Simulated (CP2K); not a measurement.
# AM1 run of CH5OSn (SMILES [CH3][SnH][OH])

What is the energy change on altering one bond length of CH5OSn at AM1? 

The calculation is run with CP2K 2026.2.

2 further runs of the same task are left out: 1 that didn't finish, 1 set aside as unsound or not needed.

## Step 1: Starting point

CH5OSn: 8 atoms, total charge 0, spin state doublet. As SMILES, `[CH3][SnH][OH]`. The shape comes from GFN2-xTB, which is rough for such elements, and wasn't checked as a minimum. This is one conformer, not always the lowest.

Bond lengths: C1–Sn2 2.347 Å, Sn2–O3 2.041 Å, C1–H4 1.082 Å, C1–H5 1.085 Å, C1–H6 1.083 Å, Sn2–H7 1.908 Å, O3–H8 0.953 Å. Angles: C1–Sn2–O3 100.6°, C1–Sn2–H7 113.0°, O3–Sn2–H7 95.4°, Sn2–C1–H4 110.6°, Sn2–C1–H5 108.2°, Sn2–C1–H6 105.0°, Sn2–O3–H8 121.7°, H4–C1–H5 110.9°, H4–C1–H6 110.9°, H5–C1–H6 111.0°.

## Step 2: Energy and forces at AM1

Contents of molecule.pdb:

```
HETATM    1 C    MOL A   1      -0.876   0.965  -0.071  1.00  0.00           C
HETATM    2 Sn   MOL A   1       1.268   0.070   0.265  1.00  0.00          SN
HETATM    3 O    MOL A   1       0.818  -1.908   0.491  1.00  0.00           O
HETATM    4 H    MOL A   1      -0.815   2.013  -0.333  1.00  0.00           H
HETATM    5 H    MOL A   1      -1.448   0.826   0.840  1.00  0.00           H
HETATM    6 H    MOL A   1      -1.297   0.387  -0.885  1.00  0.00           H
HETATM    7 H    MOL A   1       2.245  -0.154  -1.359  1.00  0.00           H
HETATM    8 H    MOL A   1       0.105  -2.199   1.053  1.00  0.00           H
END
```

Contents of run.inp:

```
&GLOBAL
    PROJECT run
    RUN_TYPE ENERGY_FORCE
    PRINT_LEVEL MEDIUM
&END GLOBAL

&FORCE_EVAL
    METHOD QUICKSTEP
    &DFT
        MULTIPLICITY 2
        LSD T
        &QS
            METHOD AM1
            EPS_DEFAULT 1.0E-10
            &SE
                &COULOMB
                    CUTOFF [angstrom] 50
                    RC_RANGE [angstrom] 0
                &END COULOMB
                &EXCHANGE
                    CUTOFF [angstrom] 50
                    RC_RANGE [angstrom] 0
                &END EXCHANGE
            &END SE
        &END QS
        &POISSON
            PERIODIC NONE
            POISSON_SOLVER ANALYTIC
        &END POISSON
        &SCF
            SCF_GUESS ATOMIC
            EPS_SCF 1.0E-07
            MAX_SCF 150
            ADDED_MOS 4
            &DIAGONALIZATION
                ALGORITHM STANDARD
            &END DIAGONALIZATION
            &MIXING
                METHOD DIRECT_P_MIXING
                ALPHA 0.4
            &END MIXING
        &END SCF
        ! extra output
        &PRINT
            &MOMENTS
                PERIODIC F
                REFERENCE COM
                MAX_MOMENT 1
            &END MOMENTS
            &MO ON
                ENERGIES T
                OCCUPATION_NUMBERS T
                NDIGITS 6
                &EACH
                    QS_SCF 0
                &END EACH
                ADD_LAST NUMERIC
            &END MO
            &HIRSHFELD OFF
            &END HIRSHFELD
        &END PRINT
    &END DFT
    &SUBSYS
        ! vacuum box
        &CELL
            ABC 11.7 12.2 10.4
            PERIODIC NONE
        &END CELL
        &TOPOLOGY
            COORD_FILE_NAME molecule.pdb
            COORD_FILE_FORMAT PDB
            CONN_FILE_FORMAT OFF
            &CENTER_COORDINATES
            &END CENTER_COORDINATES
        &END TOPOLOGY
    &END SUBSYS
    ! extra output
    &PRINT
        &FORCES ON
        &END FORCES
    &END PRINT
&END FORCE_EVAL
```

The run is started by

```console
$ OMP_NUM_THREADS=1 cp2k.psmp run.inp > run.out
```

What it wrote:

```text
CP2K| version string:                                       CP2K version 2026.2
[...]
 GLOBAL| Method name                                                        CP2K
[...]
 GLOBAL| Run type                                                   ENERGY_FORCE
[...]
                             - Atoms:                                          8
[...]
                             - Spherical basis functions:                     17
[...]
 Number of electrons:                                                         10
[...]
     1 P_Mix/Diag. 0.40E+00    0.0     0.45325012       -17.7248241262 -1.77E+01
[...]
    54 DIIS/Diag.  0.61E-07    0.0     0.00000010       -22.0088789935 -8.53E-14
  *** SCF run converged in    54 steps ***
  Core-core repulsion energy [eV]:                            796.64750037560202
  Core Hamiltonian energy [eV]:                              -967.87993374959672
  Two-electron integral energy [eV]:                         -855.31924233930874
  Electronic energy [eV]:                                   -1395.53955491925103
  Total energy [eV]:                                         -598.89205454364901
  Atomic reference energy [eV]:                               599.00708664449064
  Heat of formation [kcal/mol]:                                 2.65270347383424
[...]
 SE_DIPOLE| Moment [Debye]         -0.02665520      -2.34630392      -1.55822621
 SE_DIPOLE| Derivative [a.u.]       0.00000000       0.00000000       0.00000000
 ENERGY| Total FORCE_EVAL ( QS ) energy [hartree]            -22.008878993464123
 FORCES| Atomic forces [hartree/bohr]
 FORCES|   Atom     x               y               z               |f|
 FORCES|      1  4.69516247E-02 -1.74837129E-02  9.86451820E-03   5.10631374E-02
 FORCES|      2 -2.39088036E-02  1.63479473E-02 -4.61415966E-02   5.44787408E-02
 FORCES|      3 -3.41698450E-03 -1.90661722E-02  5.31568850E-03   2.00860960E-02
 FORCES|      4  4.22696734E-03  1.49142817E-02 -3.10235047E-03   1.58090996E-02
 FORCES|      5 -5.18488262E-03 -2.55052600E-03  1.26830689E-02   1.39373034E-02
 FORCES|      6 -3.39376986E-03 -1.03031337E-02 -1.20076150E-02   1.61819361E-02
 FORCES|      7 -2.12315939E-02  7.46800374E-03  3.76533006E-02   4.38671028E-02
 FORCES|      8  5.95744241E-03  1.06733122E-02 -4.26501411E-03   1.29460827E-02
 FORCES| Sum     1.38777878E-17 -2.28983499E-16 -2.77555756E-17
 FORCES| Total atomic force                                       2.31076627E-16
[...]
```

It took 0.63 s on 1 thread of Arm Neoverse N1, shared host; peak memory 0.14 GiB.

## Step 3: The distorted shape, same level

Contents of molecule.pdb:

```
HETATM    1 C    MOL A   1      -0.882   0.860  -0.045  1.00  0.00           C
HETATM    2 Sn   MOL A   1       1.262  -0.035   0.291  1.00  0.00          SN
HETATM    3 O    MOL A   1       0.811  -2.012   0.517  1.00  0.00           O
HETATM    4 H    MOL A   1      -0.815   2.013  -0.333  1.00  0.00           H
HETATM    5 H    MOL A   1      -1.454   0.721   0.866  1.00  0.00           H
HETATM    6 H    MOL A   1      -1.303   0.282  -0.859  1.00  0.00           H
HETATM    7 H    MOL A   1       2.239  -0.259  -1.333  1.00  0.00           H
HETATM    8 H    MOL A   1       0.099  -2.304   1.079  1.00  0.00           H
END
```

Contents of job.inp:

```
&global
  project_name job
  run_type ENERGY_FORCE
  print_level MEDIUM
&end

&force_eval
  method Quickstep
  &dft
    multiplicity 2
    lsd T
    # Quickstep
    &qs
      method AM1
      eps_default 1.0E-10
      &se
        &coulomb
          cutoff [angstrom] 50
          rc_range [angstrom] 0
        &end
        &exchange
          cutoff [angstrom] 50
          rc_range [angstrom] 0
        &end
      &end
    &end
    &poisson
      periodic NONE
      poisson_solver ANALYTIC
    &end
    &scf
      scf_guess ATOMIC
      eps_scf 1.0E-07
      max_scf 150
      added_mos 4
      &diagonalization
        algorithm STANDARD
      &end
      &mixing
        method DIRECT_P_MIXING
        alpha 0.4
      &end
    &end
    &print
      &moments
        periodic F
        reference COM
        max_moment 1
      &end
      &mo ON
        energies T
        occupation_numbers T
        ndigits 6
        &each
          qs_scf 0
        &end
        add_last NUMERIC
      &end
      &hirshfeld OFF
      &end
    &end
  &end
  &subsys
    &cell
      abc 11.7 12.3 10.4
      periodic NONE
    &end
    &topology
      coord_file_name molecule.pdb
      coord_file_format PDB
      conn_file_format OFF
      &center_coordinates
      &end
    &end
  &end
  &print
    &forces ON
    &end
  &end
&end
```

The run is started by

```console
$ OMP_NUM_THREADS=1 cp2k.psmp -i job.inp -o job.out
```

What it wrote:

```text
CP2K| version string:                                       CP2K version 2026.2
[...]
 GLOBAL| Method name                                                        CP2K
[...]
 GLOBAL| Run type                                                   ENERGY_FORCE
[...]
                             - Atoms:                                          8
[...]
                             - Spherical basis functions:                     17
[...]
 Number of electrons:                                                         10
[...]
     1 P_Mix/Diag. 0.40E+00    0.0     0.45332922       -17.7667583595 -1.78E+01
[...]
    54 DIIS/Diag.  0.65E-07    0.0     0.00000010       -22.0050238052 -5.33E-14
  *** SCF run converged in    54 steps ***
  Core-core repulsion energy [eV]:                            792.57519363188339
  Core Hamiltonian energy [eV]:                              -966.94989477595664
  Two-electron integral energy [eV]:                         -848.82489678479794
  Electronic energy [eV]:                                   -1391.36234316835566
  Total energy [eV]:                                         -598.78714953647227
  Atomic reference energy [eV]:                               599.00708664449064
  Heat of formation [kcal/mol]:                                 5.07187060131125
[...]
 SE_DIPOLE| Moment [Debye]         -0.00892458      -2.35602257      -1.55612328
 SE_DIPOLE| Derivative [a.u.]       0.00000000       0.00000000       0.00000000
 ENERGY| Total FORCE_EVAL ( QS ) energy [hartree]            -22.005023805219029
 FORCES| Atomic forces [hartree/bohr]
 FORCES|   Atom     x               y               z               |f|
 FORCES|      1  5.07047838E-02  3.53117522E-02 -3.21710348E-03   6.18728106E-02
 FORCES|      2 -2.43567470E-02  1.76180751E-02 -4.64241608E-02   5.53068748E-02
 FORCES|      3 -3.27891450E-03 -1.92749832E-02  5.09425180E-03   2.02046444E-02
 FORCES|      4 -9.48100364E-04 -4.61253626E-02  1.19211779E-02   4.76504192E-02
 FORCES|      5 -4.04724804E-03  7.17801084E-04  1.04030826E-02   1.11856865E-02
 FORCES|      6 -2.50438108E-03 -6.29149229E-03 -1.14060378E-02   1.32647088E-02
 FORCES|      7 -2.12509164E-02  7.45187144E-03  3.76748057E-02   4.38921727E-02
 FORCES|      8  5.68152365E-03  1.05923382E-02 -4.04601596E-03   1.26825701E-02
 FORCES| Sum     2.35922393E-16  4.16333634E-16  0.00000000E+00
 FORCES| Total atomic force                                       4.78532204E-16
[...]
```

Run time: 0.59 s. Hardware: 1 thread of Arm Neoverse N1, shared host; peak memory 0.14 GiB.

## Step 4: Outcome

At AM1:

| quantity | value |
| --- | --- |
| first shape: total energy | -22.00888 Eh |
| first shape: dipole moment | 2.82 D |
| first shape: HOMO energy (highest over α and β) | -9.09 eV |
| first shape: LUMO energy (lowest over α and β) | -1.67 eV |
| first shape: heat of formation at this unrelaxed shape | 2.7 kcal/mol |
| first shape: largest force on an atom | 2.801 eV/Å |
| distorted shape: total energy | -22.00502 Eh |
| distorted shape: dipole moment | 2.82 D |
| distorted shape: HOMO energy (highest over α and β) | -9.08 eV |
| distorted shape: LUMO energy (lowest over α and β) | -1.67 eV |
| distorted shape: heat of formation at this unrelaxed shape | 5.1 kcal/mol |
| distorted shape: largest force on an atom | 3.182 eV/Å |
| energy change with the C1–H4 bond stretched from 1.082 to 1.190 Å | 0.105 eV |

In words: With the C1–H4 bond stretched from 1.082 to 1.190 Å the energy rises by 0.10 eV (2.4 kcal/mol). The first shape isn't relaxed at this level, so the change isn't measured from a minimum. The largest force (first shape) is 2.80 eV/Å: the shape isn't a stationary point for this species at this level.
